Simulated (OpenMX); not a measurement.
Runs of OpenMX 3.8.5 on ZrAs. Symmetry: P6mm, No. 183, hexagonal system. The conventional cell has a = 2.949 Å, b = 2.949 Å, c = 5.810 Å, α = 90.00°, β = 90.00°, γ = 120.00°. Zr (site symmetry 6mm) has 1 As at 2.34 Å as nearest neighbours. As (site symmetry 6mm) has 1 Zr at 2.34 Å as nearest neighbours. The cell was built by a generator and needn't be a form met in nature.

```tsv
cell	mesh quality	gap on the mesh (eV)	pressure (GPa)	largest force (eV/Å)
P6mm, 21.87 Å³/atom	not flagged	none	17.7	(c)
P6mm, 19.25 Å³/atom	coarse	none	37.6	(b)
P6mm, 23.62 Å³/atom	not flagged	none	(d)	3.87
P6mm, 22.75 Å³/atom	not flagged	none	13.1	4.56
P6mm, 20.12 Å³/atom	coarse	none	29.9	(a)
P6mm, 21.0 Å³/atom	not flagged	none	23.3	6.09
```

Alike in all rows: task single point; level PBE; potentials or basis OpenMX 2013 PBE set, Zr7.0-s3p2d2, As7.0-s3p2d2, grid cutoff 500 Ry; no spin polarisation; k mesh 7 × 7 × 5; smearing fermi-dirac 0.05 eV.

Q: Fill in the values left out.

A: (a) 7.01; (b) 8.04; (c) 5.28; (d) 9.2.

Caveats: some runs use coarse meshes; the basis has few d functions beyond the semicore shells, which can make volumes several per cent too large; this functional lacks dispersion, which binds the layers, so the pressure and a relaxed spacing across them are unreliable; the basis of atomic orbitals isn't converged, which shifts pressures, moduli and gaps; forces of over 1 eV/Å show positions far from the minimum, so gaps and moduli don't describe the material at rest.

A k mesh can miss the band edges, and the runs leave out spin-orbit coupling on As, Zr.

A gap of «none» marks a metal or a gap under the smearing width.

Timing: 6 timed runs behind this (PBE single point; inputs of 2 atoms) took 75 to 87 s of wall time each (median 80 s), on one thread of Arm Neoverse V1. Launch command: `openmx ZrAs.dat -nt 1 > ZrAs.std`. The hosts were shared with other jobs, which can slow a run.
